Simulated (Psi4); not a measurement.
# GaSiH7O (SMILES [SiH3][OH+][GaH3-]): B2PLYP/6-31G(d) (density fitting for correlation, spherical functions)

Aim: the energy change on altering one bond length of GaSiH7O at B2PLYP/6-31G* (density fitting for correlation, spherical functions), from 2 runs. 

Program for the calculation: Psi4 1.11.

6 further runs of the same task are left out: 5 that didn't finish, 1 set aside as unsound or not needed. Runs told in other sessions of the task aren't counted.

## Step 1: Starting point

GaSiH7O: 10 atoms, total charge 0, spin state singlet. As SMILES, `[SiH3][OH+][GaH3-]`. The coordinates come from a PBE0-D4/def2-TZVP relaxation.

Bond lengths: Si1–O2 1.685 Å, O2–Ga3 2.176 Å, Si1–H4 1.485 Å, Si1–H5 1.480 Å, Si1–H6 1.475 Å, O2–H7 0.960 Å, Ga3–H8 1.571 Å, Ga3–H9 1.583 Å, Ga3–H10 1.578 Å. Some angles: Si1–O2–Ga3 118.1°, Si1–O2–H7 117.7°, Ga3–O2–H7 112.1°, O2–Si1–H4 106.7°, O2–Si1–H5 110.5°, O2–Si1–H6 105.9°, O2–Ga3–H8 100.1°, O2–Ga3–H9 92.2°, O2–Ga3–H10 95.6°, H4–Si1–H5 110.0°.

## Step 2: The energy at B2PLYP/6-31G(d) (density fitting for correlation, spherical functions)

gah7osi.xyz

```xyz
10
GaH7OSi
Si    -0.484700     0.680100    -1.289300
O     -0.772200    -0.233700     0.097500
Ga     0.882100    -0.551000     1.475200
H     -1.767100     0.740000    -2.035000
H      0.556000     0.040700    -2.124900
H     -0.069600     2.013200    -0.814500
H     -1.323900    -1.014800     0.010100
H      0.306600     0.146600     2.760300
H      1.885600     0.253500     0.552600
H      0.870300    -2.125600     1.370900
```

run.py

```python
import numpy as np
from ase.calculators.psi4 import Psi4
from ase.io import read

atoms = read('gah7osi.xyz')
calc = Psi4(atoms=atoms, method='b2plyp', basis='6-31G*', memory='2200MB', num_threads=1, charge=0, multiplicity=1, label='calc')
calc.psi4.set_options({'puream': True, 'e_convergence': 1e-09, 'd_convergence': 1e-08, 'scf_type': 'pk', 'dft_radial_points': 99, 'dft_spherical_points': 590, 'num_frozen_docc': 15})
atoms.calc = calc

print(f'energy: {atoms.get_potential_energy():.6f} eV')
```

Run with:

```
$ python run.py
```

calc.dat:

```text
[...]
  Running in c1 symmetry.
[...]
  Nuclear repulsion =  256.165787413938233
[...]
  Multiplicity = 1
[...]
  Nalpha       = 30
  Nbeta        = 30
[...]
    Number of basis functions: 78
[...]
   @RKS iter   1: -2290.90714920603295   -2.41669e+00   3.59972e-02 ADIIS/DIIS
[...]
   @RKS iter  12: -2292.72355985952663   -1.81899e-12   4.73950e-09 DIIS
[...]
    Orbital Energies [Eh]
    ---------------------
    Doubly Occupied:
       1A   -375.152258     2A    -67.277678     3A    -46.856331
       4A    -41.435180     5A    -41.432531     6A    -41.432421
       7A    -19.797186     8A     -5.860724     9A     -5.679416
      10A     -4.067233    11A     -4.060491    12A     -4.060179
      13A     -3.934155    14A     -3.931761    15A     -3.931397
      16A     -1.202166    17A     -0.958237    18A     -0.953020
      19A     -0.952789    20A     -0.949438    21A     -0.949250
      22A     -0.692540    23A     -0.600225    24A     -0.539447
      25A     -0.495845    26A     -0.448054    27A     -0.423635
      28A     -0.406821    29A     -0.328482    30A     -0.324002
[...]
  @RKS Final Energy: -2292.72355985952663
   => Energetics <=
    Nuclear Repulsion Energy =            256.1657874139382329
    One-Electron Energy =               -3703.3370860785207697
    Two-Electron Energy =                1205.5016846430830810
    DFT Exchange-Correlation Energy =     -51.0539458380270261
    Empirical Dispersion Energy =           0.0000000000000000
    VV10 Nonlocal Energy =                  0.0000000000000000
    Total Energy =                      -2292.7235598595266310
[...]
 Multipole Moments:
 ------------------------------------------------------------------------------------
     Multipole            Electronic (a.u.)      Nuclear  (a.u.)        Total (a.u.)
 ------------------------------------------------------------------------------------
 L = 1.  Multiply by 2.5417464519 to convert [e a0] to [Debye]
 Dipole X            :          4.3926728           -5.3705368           -0.9778641
 Dipole Y            :         -3.6905921            3.6780657           -0.0125264
 Dipole Z            :          8.8187381           -9.9690827           -1.1503446
 Magnitude           :                                                    1.5098569
[...]
```

Standard output:

```text
energy: -62392.745324 eV
```

Wall time 12 s (1 thread of AMD EPYC 9R45 (Zen 5), shared host); peak memory 1.3 GiB.

## Step 3: The distorted shape, same level

job.json

```json
{
  "schema_name": "qcschema_input",
  "schema_version": 1,
  "molecule": {
    "schema_name": "qcschema_molecule",
    "schema_version": 2,
    "symbols": ["Si", "O", "Ga", "H", "H", "H", "H", "H", "H", "H"],
    "geometry": [-1.54351318, -0.73022608, -3.15424392, -2.08680944, -2.45705781, -0.53357173, 1.03936449, -3.05666791, 2.06990395, -3.96689796, -0.61703148, -4.56341269, 0.4231248, -1.93851696, -4.73329907, -0.13152494, 3.80439663, -1.53918193, -3.12937134, -3.93312289, -0.69873379, -0.0481729, -1.73839497, 4.49839099, 2.93570465, -1.53638324, 0.32644263, 1.01706572, -6.03223067, 1.87280552],
    "molecular_charge": 0,
    "molecular_multiplicity": 1,
    "fix_symmetry": "c1",
    "fix_com": true,
    "fix_orientation": true
  },
  "driver": "energy",
  "model": {
    "method": "b2plyp",
    "basis": "6-31G*"
  },
  "keywords": {
    "puream": true,
    "e_convergence": 1e-09,
    "d_convergence": 1e-08,
    "scf_type": "pk",
    "dft_radial_points": 99,
    "dft_spherical_points": 590,
    "num_frozen_docc": 15
  }
}
```

Run with:

```
$ psi4 --qcschema job.json -n 1 --memory 2200MB
```

stdout:

```text
[...]
  Running in c1 symmetry.
[...]
  Nuclear repulsion =  252.604081101432740
[...]
  Multiplicity = 1
[...]
  Nalpha       = 30
  Nbeta        = 30
[...]
    Number of basis functions: 78
[...]
   @RKS iter   1: -2290.75459996745076   -2.46277e+00   3.60308e-02 DIIS/ADIIS
[...]
   @RKS iter  13: -2292.58659863839284   -4.54747e-12   2.08371e-09 DIIS
[...]
    Orbital Energies [Eh]
    ---------------------
    Doubly Occupied:
       1A   -375.155034     2A    -67.333238     3A    -46.859171
       4A    -41.438054     5A    -41.435337     6A    -41.435224
       7A    -19.813207     8A     -5.863553     9A     -5.726611
      10A     -4.070219    11A     -4.063212    12A     -4.062910
      13A     -3.981020    14A     -3.980118    15A     -3.978083
      16A     -1.217569    17A     -0.961295    18A     -0.955895
      19A     -0.955677    20A     -0.952142    21A     -0.951921
      22A     -0.700552    23A     -0.611561    24A     -0.546515
      25A     -0.501570    26A     -0.453707    27A     -0.425804
      28A     -0.333573    29A     -0.327113    30A     -0.303012
[...]
  @RKS Final Energy: -2292.58659863839284
   => Energetics <=
    Nuclear Repulsion Energy =            252.6040811014327403
    One-Electron Energy =               -3695.4756193228627126
    Two-Electron Energy =                1201.2587780347453190
    DFT Exchange-Correlation Energy =     -50.9738384517082110
    Empirical Dispersion Energy =           0.0000000000000000
    VV10 Nonlocal Energy =                  0.0000000000000000
    Total Energy =                      -2292.5865986383928430
[...]
 Multipole Moments:
 ------------------------------------------------------------------------------------
     Multipole            Electronic (a.u.)      Nuclear  (a.u.)        Total (a.u.)
 ------------------------------------------------------------------------------------
 L = 1.  Multiply by 2.5417464519 to convert [e a0] to [Debye]
 Dipole X            :          7.8698757           -8.9834328           -1.1135571
 Dipole Y            :        136.0851575         -136.6276164           -0.5424589
 Dipole Z            :        -12.1838451           10.9020454           -1.2817997
 Magnitude           :                                                    1.7824931
[...]
```

The result, in JSON:

```text
{
 "driver": "energy",
 "model": {
  "method": "b2plyp",
  "basis": "6-31G*"
 },
 "success": true,
 "return_result": -2292.762718991858,
 "properties": {
  "calcinfo_nbasis": 78,
  "calcinfo_nmo": 78,
  "calcinfo_nalpha": 30,
  "calcinfo_nbeta": 30,
  "calcinfo_natom": 10,
  "nuclear_repulsion_energy": 252.60408110143274,
  "return_energy": -2292.762718991858,
  "scf_one_electron_energy": -3695.4756193228627,
  "scf_two_electron_energy": 1201.2587780347453,
  "scf_xc_energy": -50.97383845170821,
  "scf_dipole_moment": [-1.1135571386838645, -0.5424588833499513, -1.2817996647667318],
  "scf_total_energy": -2292.586598638393,
  "scf_iterations": 13
 }
}
```

Run time: 12 s. Hardware: 1 thread of AMD EPYC 9R45 (Zen 5), shared host; peak memory 1.3 GiB.

## Step 4: Summary of results

Level: B2PLYP/6-31G* (density fitting for correlation, spherical functions), 15 core orbitals frozen.

```
                                                          quantity           value
                                         first shape: total energy  -2292.89112 Eh
                    first shape: HOMO energy (SCF part's orbitals)        -8.82 eV
                    first shape: LUMO energy (SCF part's orbitals)         0.46 eV
                  first shape: HOMO–LUMO gap (SCF part's orbitals)         9.28 eV
                                     distorted shape: total energy  -2292.76272 Eh
                distorted shape: HOMO energy (SCF part's orbitals)        -8.25 eV
                distorted shape: LUMO energy (SCF part's orbitals)        -1.79 eV
              distorted shape: HOMO–LUMO gap (SCF part's orbitals)         6.45 eV
energy change with the Si1–H6 bond stretched from 1.475 to 2.655 Å        3.494 eV
```

**Reading.** With the Si1–H6 bond stretched from 1.475 to 2.655 Å the energy rises by 3.49 eV (81 kcal/mol). The first shape isn't relaxed at this level, so the change isn't measured from a minimum. A restricted reference can't describe the breaking bond well at this length.
